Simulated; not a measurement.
# Zr3TiN4: from a guess to a relaxed structure, part 2 of 2

The task: take a trial cell of Zr3TiN4 to zero force and stress.

DFT PBE, scalar-relativistic, plane waves, PAW.

**4. Full relaxation**

The end of the coarse run is made exact in the group found at a tolerance of 0.06 Å and reduced to its primitive cell. The moments had died out, so spin is switched off.

input.yaml reads:

```yaml
crystal:
  lattice:
    - [3.2033532283, 0.0, 0.0]
    - [0.0, 3.2033532283, 0.0]
    - [0.0, 0.0, 9.0456647634]
  atoms:
    - { symbol: Zr, position: [0.0, 0.0, 0.0] }
    - { symbol: Zr, position: [0.5, 0.5, 0.2586810518] }
    - { symbol: Zr, position: [0.5, 0.5, 0.7413189482] }
    - { symbol: Ti, position: [0.0, 0.0, 0.5] }
    - { symbol: "N", position: [0.0, 0.0, 0.2569805687] }
    - { symbol: "N", position: [0.5, 0.5, 0.5] }
    - { symbol: "N", position: [0.0, 0.0, 0.7430194313] }
    - { symbol: "N", position: [0.5, 0.5, 0.0] }
basis:
  ecutwfc: 420
kpoints:
  mp_grid: { grid: [12, 12, 4] }
hamiltonian:
  xc: pbe
scf:
  occupations: { method: gaussian, width: 0.1 }
output:
  forces: true
  stress: true
  eigenvalues: true
  write_density: true
  write_potential: true
  elf: true
  volumetric_format: npy
relax:
  adjacent_minimum: "off"
  f_tol: 0.01
  max_steps: 80
  cell: { stress_tol: 0.05 }
```

Run with:

```console
$ dft run input.yaml --threads 1 --pin off --max-ram 2560MiB --backend cpu --events-out ev --progress --plain --runs-dir out
```

Output, shortened:

```text
Warning: RAYON_NUM_THREADS=1 ignored (pool sized by the plan → 1); use --threads N
[...]
Pseudopotentials: kind: paw
Pseudopotential: Zr, paw, valence charge 12, recommended cutoff 420 eV (normal), Zr.paw
Pseudopotential: Ti, paw, valence charge 12, recommended cutoff 420 eV (normal), Ti.paw
Pseudopotential: N, paw, valence charge 5, recommended cutoff 420 eV (normal), N.paw
Functional definition: PBE
[...]
Crystal: 8 atoms, lattice volume = 92.822 Å³
Basis set: ecut = 420 eV, 1831 PW (Γ), exchange–correlation on 48×48×128 points (8 copies of the dense FFT grid, shifted against one another)
Bands: 42, of which v1, the nominal top of the filled ones, is band 34 counted from 1 (33 counted from 0)
Symmetry: 16 space group operations
Space group: P4/mmm (ITA 123), of the structure as read, at distance tolerance 4.5e-5 Å
k-points: 84 of 576
[...]
  F+E_penalty+E_count = -16600.70001889 eV   max|allowed force component| = 4.671e-3 eV/Å   (the final SCF, on the basis selected at the relaxed cell)
  cell:  # Å, volume = 92.7260 Å³
    - [3.203933148692943, 4.2580617430566985e-36, 0.0]
    - [4.2580617430566985e-36, 3.203933148692943, 0.0]
    - [0.0, 0.0, 9.033058023069575]
  atoms:
    - { symbol: Zr, position: [5.504361837639656e-39, 6.88045229704957e-40, 2.9964690292092606e-21] }
    - { symbol: Zr, position: [0.5000000000000001, 0.5000000000000001, 0.2583669818207288] }
    - { symbol: Zr, position: [0.5000000000000001, 0.5000000000000001, 0.7416330181792712] }
    - { symbol: Ti, position: [-6.788712933088909e-38, -2.9815293287214806e-39, 0.5] }
    - { symbol: N, position: [1.082524494735799e-37, -1.3990253004000795e-38, 0.2572521210954977] }
    - { symbol: N, position: [0.5000000000000001, 0.5000000000000001, 0.5] }
    - { symbol: N, position: [6.421755477246266e-38, 6.88045229704957e-40, 0.7427478789045024] }
    - { symbol: N, position: [0.5000000000000001, 0.5000000000000001, 2.9964690292092606e-21] }
```

Wall time 59 s (1 thread of Intel Xeon Gold 6455B (Sapphire Rapids), shared host); peak memory 0.6 GiB.

The steps of the relaxation:

| step | E - E(step 1) (eV/cell) | largest force component (eV/Å) | pressure (GPa) | volume (Å³) |
| --- | --- | --- | --- | --- |
| 1 | 0.0000 | 0.0288 | -0.22 | 92.82 |
| 2 | -0.0006 | 0.0222 | 0.10 | 92.70 |
| 3 | -0.0006 | 0.0047 | 0.00 | 92.73 |
| 4 | -0.0003 | 0.0047 | 0.00 | 92.73 |

Step 1 is the start. Step 4 repeats the geometry before it on a plane-wave basis chosen anew for that cell, so its energy need not be comparable with the rows above.

|  | before | after | change |
| --- | --- | --- | --- |
| a (Å) | 3.203 | 3.204 | 0.0 % |
| b (Å) | 3.203 | 3.204 | 0.0 % |
| c (Å) | 9.046 | 9.033 | -0.1 % |
| volume (Å³/atom) | 11.60 | 11.59 | -0.1 % |
| shortest distance (Å) | 2.183 | 2.183 | 0.0 % |
| space group (0.01 Å) | P4/mmm | P4/mmm | same |

The run keeps the 16 symmetry operations of the start, so it could not have lowered the symmetry.

Density in a lattice plane of the grid's cell (edges 3.20 and 9.03 Å, at 0.000 of the third edge), which holds Zr and Ti and N.

Ten even steps from '0' (0.11 e/Å³) to '9' (10.14 e/Å³):
```
32000002
00000000
00000000
11000001
32000002
21000001
00000000
00000000
63000003
97100017
63000003
00000000
00000000
21000001
32000002
11000001
00000000
00000000
32000002
23100013
```
Columns run along the first of these edges and rows up along the second, over one cell in 8 and 20 even steps from the bottom left corner. Atoms in the plane (fractional): Zr at (0.00, 0.00), Ti at (1.00, 0.50), N at (0.00, 0.26), N at (0.00, 0.74).

ELF in the same plane.

Ten even steps from ' ' (0.00) to '@' (0.80):
```
%%@@**......**@@
++==....::....==
++++--::::::--++
@@@@%%--::--%%@@
  %%@@==::==@@%%
##@@@@==..==@@@@
%%##++::..::++##
::..............
**##--......--##
  **++......++**
**##--......--##
::..............
%%##++::..::++##
##@@@@==..==@@@@
  %%@@==::==@@%%
@@@@%%--::--%%@@
++++--::::::--++
++==....::....==
%%@@**......**@@
  ##%%......%%##
```
Columns run along the first of these edges and rows up along the second, over one cell in 8 and 20 even steps from the bottom left corner. Atoms in the plane (fractional): Zr at (0.00, 0.00), Ti at (1.00, 0.50), N at (0.00, 0.26), N at (0.00, 0.74).

Both are smooth fields of the valence electrons: close to the nuclei they are not physical.

The highest ELF values outside the cores: 0.83 in the shell around N, 0.6 Å from N.

**5. The same system, input altered**

input.yaml reads:

```yaml
crystal:
  lattice:
    - [3.2039331487, 0.0, 0.0]
    - [0.0, 3.2039331487, 0.0]
    - [0.0, 0.0, 9.0330580231]
  atoms:
    - { symbol: Zr, position: [0.0, 0.0, 0.0] }
    - { symbol: Zr, position: [0.5, 0.5, 0.2583669818] }
    - { symbol: Zr, position: [0.5, 0.5, 0.7416330182] }
    - { symbol: Ti, position: [0.0, 0.0, 0.5] }
    - { symbol: "N", position: [0.0, 0.0, 0.2572521211] }
    - { symbol: "N", position: [0.5, 0.5, 0.5] }
    - { symbol: "N", position: [0.0, 0.0, 0.7427478789] }
    - { symbol: "N", position: [0.5, 0.5, 0.0] }
basis:
  ecutwfc: "120 eV"
kpoints:
  mp_grid: { grid: [12, 12, 4] }
hamiltonian:
  xc: pbe
scf:
  occupations: { method: gaussian, width: 0.1 }
  max_iter: 75
output:
  forces: true
  eigenvalues: true
  stress: true
```

Run with:

```console
$ dft run input.yaml --threads 1 --pin off --max-ram 2560MiB --backend cpu --events-out ev --progress --plain --runs-dir out
```

Output, shortened:

```text
Warning: basis.ecutwfc = 120 eV is below the records' recommended 420 eV, and the density's cutoff is lower with it unless basis.ecutrho_ratio is high enough to keep the records' density cutoff: compare with a run at a higher cutoff
Warning: RAYON_NUM_THREADS=1 ignored (pool sized by the plan → 1); use --threads N
[...]
[... 5 set-up lines as earlier in the session ...]
[...]
Crystal: 8 atoms, lattice volume = 92.726 Å³
Basis set: ecut = 120 eV, 281 PW (Γ), exchange–correlation on 24×24×72 points (8 copies of the dense FFT grid, shifted against one another)
Bands: 42, of which v1, the nominal top of the filled ones, is band 34 counted from 1 (33 counted from 0)
[... 1 set-up line as earlier in the session ...]
[...]
SCF converged after 10 iterations
Free energy (F): -16429.860849 eV
[...]
E sigma→0 (E₀):  -16429.851858 eV
Entropy (-TS):   -0.017981 eV (-2.248 meV/atom)
Fermi energy:    19.346162 eV
[...]
--- Forces (eV/Å), atoms counted from 1 ---
  atom   1  Zr    -0.00000000     0.00000000     0.00000000
  atom   2  Zr     0.00000000     0.00000000    -0.38341740
  atom   3  Zr     0.00000000     0.00000000     0.38341740
  atom   4  Ti     0.00000000     0.00000000     0.00000000
  atom   5  N      0.00000000     0.00000000    -0.82905853
  atom   6  N      0.00000000    -0.00000000     0.00000000
  atom   7  N      0.00000000     0.00000000     0.82905853
  atom   8  N      0.00000000     0.00000000     0.00000000
[...]
--- Stress (GPa, compression-positive) ---
       74.296835       0.000000       0.000000
        0.000000      74.296835       0.000000
        0.000000       0.000000      72.286588
  P = ⅓ Tr σ = 73.6268 GPa (736.268 kbar)
--- Band table (eV; the first three rows and the last of 84) ---
[...]
```

Run time: 4.7 s. Hardware: 1 thread of Intel Xeon Gold 6455B (Sapphire Rapids), shared host; peak memory 0.39 GiB.

**6. A look at that input**

This run ends as converged, with warnings (cutoff below recommended). It gives a pressure of 74 GPa, far from the sound run.

In the input, basis.ecutwfc is 120 eV. The basis cutoff is far too low: the plane waves can't represent the orbitals near the cores. The potentials' recommended cutoff is 420 eV.

To undo it: set basis.ecutwfc to 420.

```csv
run,ending,energy change,pressure (GPa),gap (eV),force (eV/Å),cycles,time
step 4,converged,0,0.0,0.00,0.00,-,59 s
altered,converged,+21.35 eV/atom,73.6,0.00,0.83,10,4.7 s
```

Changing the cutoff moves the energy by +21.35 eV/atom, and the pressure goes from 0.0 to 73.6 GPa and the largest force goes from 0.00 to 0.83 eV/Å. The lower cutoff gives the higher energy: the smaller basis describes the state less well. The log warns that the cutoff is under what these potentials recommend, so the shift is basis error.

**7. Outcome**

What follows sums up all 2 parts. Changes of volume or cell count from the first structure of part 1.

| quantity | value |
| --- | --- |
| symmetry at the end (tolerance 0.05 Å) | space group P4/mmm (No. 123) |
| conventional cell | a = 3.204 Å, b = 3.204 Å, c = 9.033 Å, α = 90.00°, β = 90.00°, γ = 90.00° |
| volume | 11.59 Å³/atom |
| energy over the elements (uncorrected; H, N, O, F and Cl as molecules) | -1.68 eV/atom |
| gap on the mesh | none (metal) |

In words: The space group P4/mmm (No. 123) is kept, and the volume per atom shrinks by 12.6 % from the first guess. It lies below the elements, which doesn't yet make it stable: competing phases were not computed in this session. No finished test with a distortion of lower symmetry is shown, so the end may be a saddle point. Other magnetic orders were not searched.
